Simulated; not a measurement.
# interstitial Si in Si: molecular dynamics, part 2 of 3

Aim: see whether the interstitial stays in its void or moves on. The start is relaxed first. Runs: 160 steps of 2 fs under a Langevin thermostat at 1200 K; 230 steps of 3 fs under a Nosé-Hoover thermostat at 1680 K. The host cell (diamond) has 16 atoms; the extra atom is the last.

DFT PBE, plane waves, PAW, scalar-relativistic, no spin polarisation. The steps go on from the part before.

## Step 4: Run 1

160 steps of 2 fs under a Langevin thermostat at 1200 K, from the relaxed start.

input.yaml

```yaml
accuracy: low
crystal:
  lattice:
    - [0.0, 5.43, 5.43]
    - [5.43, 0.0, 5.43]
    - [5.43, 5.43, 0.0]
  atoms:
    - { symbol: Si, position: [-0.02626503, -0.02568172, 0.07709806] }
    - { symbol: Si, position: [0.13102749, 0.13137057, 0.12865604] }
    - { symbol: Si, position: [0.0166926, 0.01920246, 0.50246029] }
    - { symbol: Si, position: [0.10170985, 0.10184333, 0.69422928] }
    - { symbol: Si, position: [0.00448996, 0.50282774, -0.0103931] }
    - { symbol: Si, position: [0.13096508, 0.60824153, 0.12924818] }
    - { symbol: Si, position: [0.01530399, 0.4618557, 0.50324415] }
    - { symbol: Si, position: [0.13360028, 0.62429408, 0.61761362] }
    - { symbol: Si, position: [0.50257019, 0.00455897, -0.01023836] }
    - { symbol: Si, position: [0.60743734, 0.1311763, 0.12996509] }
    - { symbol: Si, position: [0.46242106, 0.01578423, 0.50420619] }
    - { symbol: Si, position: [0.62362797, 0.13495578, 0.61772536] }
    - { symbol: Si, position: [0.50263319, 0.5029186, -0.01021432] }
    - { symbol: Si, position: [0.63292563, 0.63290239, 0.10125681] }
    - { symbol: Si, position: [0.50766845, 0.50886567, 0.47362596] }
    - { symbol: Si, position: [0.62319302, 0.62306045, 0.61768613] }
    - { symbol: Si, position: [0.83619532, 0.8358714, 0.49238982] }
basis:
  ecutwfc: 420.0
kpoints:
  mp_grid: { grid: [2, 2, 2] }
hamiltonian:
  xc: pbe
  pseudopotentials: { kind: paw, paw: { folder: soft_1 } }
scf:
  occupations: { method: fermi_dirac, width: 0.02 }
  lower_state_search: "off"
md:
  timestep: 2
  n_steps: 160
  ensemble: nvt_langevin
  temperature: 1200.0
  initial_velocities: maxwell_boltzmann
  seed: 412030
  friction: 0.005
```

Launch:

```
$ dft run input.yaml --threads 1 --pin off --max-ram 3072MiB --backend cpu --events-out ev --progress --plain --runs-dir out
```

Output, shortened:

```text
Warning: md: disabling space-group detection — thermal motion breaks the input geometry's symmetry, so no spatial operation reduces the k-mesh or symmetrises the density; time reversal is kept, so that k and −k are solved as one point where they differ and the mesh holds both, and exact [...]
Warning: RAYON_NUM_THREADS=1 ignored (pool sized by the plan → 1); use --threads N
[...]
Pseudopotentials: kind: paw
Pseudopotential: Si, paw, valence charge 4, recommended cutoff 420 eV (normal), <dir>
Functional definition: PBE
[...]
Crystal: 17 atoms, lattice volume = 320.206 Å³
[...]
md step     7: t =    14.00 fs  T =   634.6 K  F+E_penalty+E_count = -10802.94298597 eV  E_kin = 1.394541 eV  (5 SCF iters)
[...]
md step    14: t =    28.00 fs  T =   539.1 K  F+E_penalty+E_count = -10802.42708373 eV  E_kin = 1.184521 eV  (5 SCF iters)
[...]
md step    21: t =    42.00 fs  T =   808.9 K  F+E_penalty+E_count = -10802.87180130 eV  E_kin = 1.777450 eV  (5 SCF iters)
[...]
md step    26: t =    52.00 fs  T =   606.2 K  F+E_penalty+E_count = -10802.60846199 eV  E_kin = 1.332015 eV  (5 SCF iters)
md step    27: t =    54.00 fs  T =   559.2 K  F+E_penalty+E_count = -10802.56259387 eV  E_kin = 1.228693 eV  (5 SCF iters)
```

## Step 5: More of the same log: dynamics from the start

Output, continued, shortened:

```text
md step    28: t =    56.00 fs  T =   569.6 K  F+E_penalty+E_count = -10802.53605962 eV  E_kin = 1.251760 eV  (5 SCF iters)
[...]
md step    43: t =    86.00 fs  T =   515.5 K  F+E_penalty+E_count = -10802.36710400 eV  E_kin = 1.132698 eV  (5 SCF iters)
[...]
md step    58: t =   116.00 fs  T =  1150.8 K  F+E_penalty+E_count = -10803.16631830 eV  E_kin = 2.528703 eV  (5 SCF iters)
[...]
  atom   4  Si     0.18982429     0.44192705    -0.80025534
  atom   5  Si    -0.10917931     1.31155141     1.45631177
  atom   6  Si    -0.37309420    -1.79377538     0.31977827
  atom   7  Si    -1.84942367    -0.79458387    -0.24853852
  atom   8  Si     1.44313758     1.82169754     1.65075706
[...]
--- Band table (eV; the first three rows and the last of 8) ---
[...]
--- MD trajectory: 160 steps, t = 0.0 → 320.0 fs ---
  final state: T = 1053.9 K   F+E_penalty+E_count = -10802.04130135 eV   E_kin = 2.315813 eV
```

It took 12 min on 1 thread of Arm Neoverse V2, shared host; peak memory 0.57 GiB.

## Step 6: What the atoms did

The trajectory, every 12 steps (energies from step 0); msd is the mean square displacement from the start, the centre of mass held:

```
time (fs)  T (K)  potential energy change (meV/atom)  msd Si (Å²)
      0.0   1129                                 0.0        0.000
     24.0    529                               113.1        0.033
     48.0    693                                90.9        0.067
     72.0    663                                96.7        0.092
     96.0    644                               103.0        0.087
    120.0   1007                                81.1        0.074
    144.0    912                                91.3        0.094
    168.0    843                                90.2        0.125
    192.0    961                               110.3        0.175
    216.0    846                               140.4        0.234
    240.0    834                               141.1        0.278
    264.0   1149                                96.3        0.271
    288.0   1282                               104.3        0.269
    312.0    818                               160.0        0.261
    320.0   1054                               131.9        0.253
```

time (fs), T (K) and a bar:
```
      0.0       1129 #######################
     14.0        635 #####
     28.0        539 #
     42.0        809 ###########
     56.0        570 ##
     70.0        683 #######
     84.0        509 
     98.0        769 ##########
    112.0       1075 #####################
    126.0        796 ###########
    140.0        848 #############
    154.0       1013 ###################
    166.0        810 ###########
    180.0       1009 ###################
    194.0        939 ################
    208.0        961 #################
    222.0        855 #############
    236.0        812 ###########
    250.0        695 #######
    264.0       1149 ########################
    278.0       1084 ######################
    292.0       1306 ##############################
    306.0       1014 ###################
    320.0       1054 ####################
```

Pair distribution over the second half of the run:

```
r (Å)  g Si–Si
 0.68     0.00
 0.84     0.00
 1.00     0.00
 1.16     0.00
 1.32     0.00
 1.48     0.00
 1.64     0.00
 1.80     0.00
 1.96     0.00
 2.12     0.47
 2.28     3.00
 2.44     3.15
 2.60     0.99
 2.76     0.40
 2.92     0.24
 3.08     0.14
```

First peaks of g(r) (not always the tallest), and, where a minimum follows, the mean number of second-named atoms round a first-named one up to the next minimum:

```
 pair  peak (Å)  height  minimum (Å)  neighbours
Si–Si      2.36     3.9            -           -
```

Maxima of the velocity power spectrum (cm⁻¹, relative height; resolution about 210 cm⁻¹): 390 (100).

## Step 7: Positions and forces

Positions (Å) and forces (eV/Å):

```xyz
17
Lattice="0.000 5.430 5.430 5.430 0.000 5.430 5.430 5.430 0.000" Properties=species:S:1:pos:R:3:forces:R:3 pbc="T T T" time_fs=54.0 T=559 dE=1.7212
Si    0.084    0.173   -0.235    0.594    1.449    0.006
Si    1.427    1.685    1.146   -0.471   -0.527    0.171
Si    3.119    2.799   -0.017   -0.496    0.208   -0.701
Si    4.560    4.164    1.204   -1.656    0.347    0.699
Si    2.496    0.128    2.499    0.203   -0.809    0.257
Si    3.823    1.286    3.973    0.255    0.414    0.352
Si    5.242    2.688    2.771    1.221   -0.274    0.220
Si    6.804    4.273    4.118    0.527   -0.898   -0.373
Si    0.262    2.609    3.020   -0.234    0.519   -1.725
Si    1.499    4.176    4.121    0.138    0.972   -1.187
Si    2.732    5.435    2.465    0.532   -1.139   -0.613
Si    4.212    6.606    3.902   -0.045   -0.581    1.251
Si    2.747    2.830    5.354   -0.063   -1.831    1.857
Si    3.944    3.816    7.160    0.435    0.562   -0.986
Si    5.198    5.147    5.434   -0.301    0.514    1.417
Si    6.589    6.749    6.655    0.229    0.478   -0.916
Si    7.225    7.152    9.170   -0.868    0.594    0.270
17
Lattice="0.000 5.430 5.430 5.430 0.000 5.430 5.430 5.430 0.000" Properties=species:S:1:pos:R:3:forces:R:3 pbc="T T T" time_fs=106.0 T=1100 dE=1.0055
Si    0.211    0.267   -0.092   -0.695    0.057   -0.036
Si    1.586    1.697    1.221    0.181   -0.265    0.194
Si    3.062    3.005   -0.235    0.606   -0.999    0.893
Si    4.479    4.249    1.299    0.340   -0.947   -0.618
Si    2.533   -0.056    2.544    0.043    0.857    1.145
Si    3.926    1.327    4.010    0.072   -0.280   -0.057
Si    5.437    2.726    2.813   -0.513    0.335   -0.115
Si    6.773    4.130    4.212   -0.941    0.961   -0.527
Si    0.107    2.736    2.788    1.040   -0.932    0.871
Si    1.509    4.231    4.021    0.005   -0.607   -0.213
Si    2.902    5.400    2.367   -0.835    0.177    1.129
Si    4.273    6.516    4.061   -0.272    1.221   -0.802
Si    2.655    2.724    5.452    0.181   -0.144   -0.640
Si    3.983    3.832    7.041   -0.964    0.399   -0.722
Si    5.189    5.275    5.729    1.544   -0.029   -0.653
Si    6.698    6.801    6.731   -0.217   -0.229   -0.099
Si    7.137    6.838    9.297    0.423    0.425    0.249
17
Lattice="0.000 5.430 5.430 5.430 0.000 5.430 5.430 5.430 0.000" Properties=species:S:1:pos:R:3:forces:R:3 pbc="T T T" time_fs=160.0 T=944 dE=1.4183
Si    0.101    0.229    0.057   -0.068   -1.126    1.319
Si    1.772    1.763    1.592    0.691   -1.702   -0.838
Si    3.034    2.806   -0.117    0.601    0.384    0.335
Si    4.220    4.257    1.300   -0.011   -0.460    0.004
Si    2.623   -0.026    2.916    0.340    0.136   -0.861
Si    4.162    1.325    4.026   -0.374    0.698   -0.604
Si    5.464    2.853    2.634    0.234   -1.387    0.125
Si    6.760    3.934    4.202   -0.175    1.343    0.120
Si    0.083    2.800    2.481   -1.815    1.603    0.391
Si    1.285    4.019    4.075    0.067   -0.452    0.542
Si    2.731    5.247    2.717    0.203    1.618    0.261
Si    4.347    6.858    3.906   -0.614   -1.032   -0.102
Si    2.745    2.580    5.382    0.955    2.128   -1.172
Si    3.923    4.267    6.675    0.184   -0.978    0.554
Si    5.478    5.522    5.477    0.473    0.068   -0.270
Si    6.967    6.862    6.774   -1.643   -1.362    1.490
Si    6.961    6.752    9.711    0.953    0.520   -1.294
17
Lattice="0.000 5.430 5.430 5.430 0.000 5.430 5.430 5.430 0.000" Properties=species:S:1:pos:R:3:forces:R:3 pbc="T T T" time_fs=214.0 T=884 dE=2.3085
Si    0.297   -0.145    0.358   -1.919    1.234   -0.700
Si    1.657    1.336    1.374    0.099    1.631    0.771
Si    3.126    2.675   -0.076   -0.022    0.473   -0.091
Si    4.248    3.938    1.525   -0.816    0.702   -0.651
Si    2.933    0.004    2.815   -0.434    0.308    0.135
Si    4.148    1.377    4.249    0.939   -0.714    0.265
Si    5.505    2.527    2.667    0.651    0.008    1.248
Si    6.849    4.142    4.070    0.610   -1.257   -0.408
Si   -0.056    2.936    2.304    0.228   -0.504   -0.369
Si    0.939    3.888    4.196    0.869   -0.334   -1.562
Si    2.821    5.113    2.975   -0.694   -0.176   -0.359
Si    4.324    6.742    3.699    0.782    0.475    1.208
Si    2.783    2.987    5.195   -0.417   -1.224    0.888
Si    3.980    4.575    6.365    0.731   -1.092    1.092
Si    5.797    5.631    5.442   -0.755    0.825   -0.971
Si    7.162    6.789    6.917    0.650    0.279   -0.676
Si    7.064    6.870    9.549   -0.504   -0.635    0.182
17
Lattice="0.000 5.430 5.430 5.430 0.000 5.430 5.430 5.430 0.000" Properties=species:S:1:pos:R:3:forces:R:3 pbc="T T T" time_fs=266.0 T=1135 dE=1.5329
Si   -0.080   -0.081    0.289    0.494   -0.901    0.378
Si    1.577    1.361    1.399   -1.089    0.254   -0.013
Si    2.959    2.633   -0.010    0.237   -0.414   -0.475
Si    4.077    3.744    1.623    1.508   -0.013    0.159
Si    2.961    0.154    2.757   -0.058   -1.709   -0.491
Si    4.142    1.268    4.320   -0.288    0.744    0.239
Si    5.608    2.478    3.019    0.648    0.994   -1.553
Si    7.165    4.008    4.052   -1.001    0.661   -0.409
Si   -0.113    2.741    2.329    0.578   -1.381    0.578
Si    1.007    3.795    4.003    0.288    0.290    1.363
Si    2.738    5.019    2.946    0.848    0.332   -0.738
Si    4.250    6.739    3.890    0.173   -0.069    0.055
Si    2.729    2.809    5.331   -0.036    0.197    0.408
Si    4.192    4.257    6.569   -0.215    1.582   -1.209
Si    5.887    5.653    5.186   -0.491   -0.934    1.137
Si    7.299    6.675    6.871   -1.353    0.101   -0.044
Si    6.938    6.403    9.648   -0.242    0.267    0.614
17
Lattice="0.000 5.430 5.430 5.430 0.000 5.430 5.430 5.430 0.000" Properties=species:S:1:pos:R:3:forces:R:3 pbc="T T T" time_fs=320.0 T=1054 dE=2.2425
Si   -0.211   -0.242    0.200   -0.532    0.097    0.006
Si    1.365    1.260    1.480   -0.592    0.680   -0.202
Si    2.956    2.684    0.099   -0.852    0.284    0.575
Si    4.301    3.597    1.754    0.190    0.442   -0.800
Si    2.897   -0.092    2.498   -0.109    1.312    1.456
Si    4.061    1.503    4.013   -0.373   -1.794    0.320
Si    5.897    2.403    2.926   -1.849   -0.795   -0.248
Si    7.101    3.906    3.877    1.443    1.822    1.651
Si   -0.086    2.756    2.749    0.084   -0.758   -0.031
Si    1.373    3.804    4.239   -0.018    1.575   -0.715
Si    3.100    5.324    2.546   -1.714    0.784    0.757
Si    4.130    6.646    4.270   -0.125    0.690   -2.300
Si    2.759    2.607    5.617    0.890    0.680   -1.219
Si    4.186    4.155    6.550    0.766   -1.260    0.601
Si    5.619    5.267    5.148    1.322   -0.100    0.894
Si    6.830    6.700    6.706    0.614   -2.682   -0.130
Si    6.914    6.316    9.948    0.857   -0.977   -0.615
```

On run 1: Against a set 1200 K the second half averages 964 K with a spread of 153 K (in equilibrium 17 atoms would scatter by about 238 K, over a far longer run); 121 meV/atom has gone into potential energy, and a thermostat that acts over some 200 fs has not made it up in 320 fs. The farthest move is 1.14 Å against a mean nearest distance of 2.3 Å: a large displacement, and the run is too short to tell whether atoms leave their places. The interstitial Si17 strays up to 1.21 Å from where this run began and ends 1.20 Å from it (the host's drift taken out).

[end of part 2 of 3]
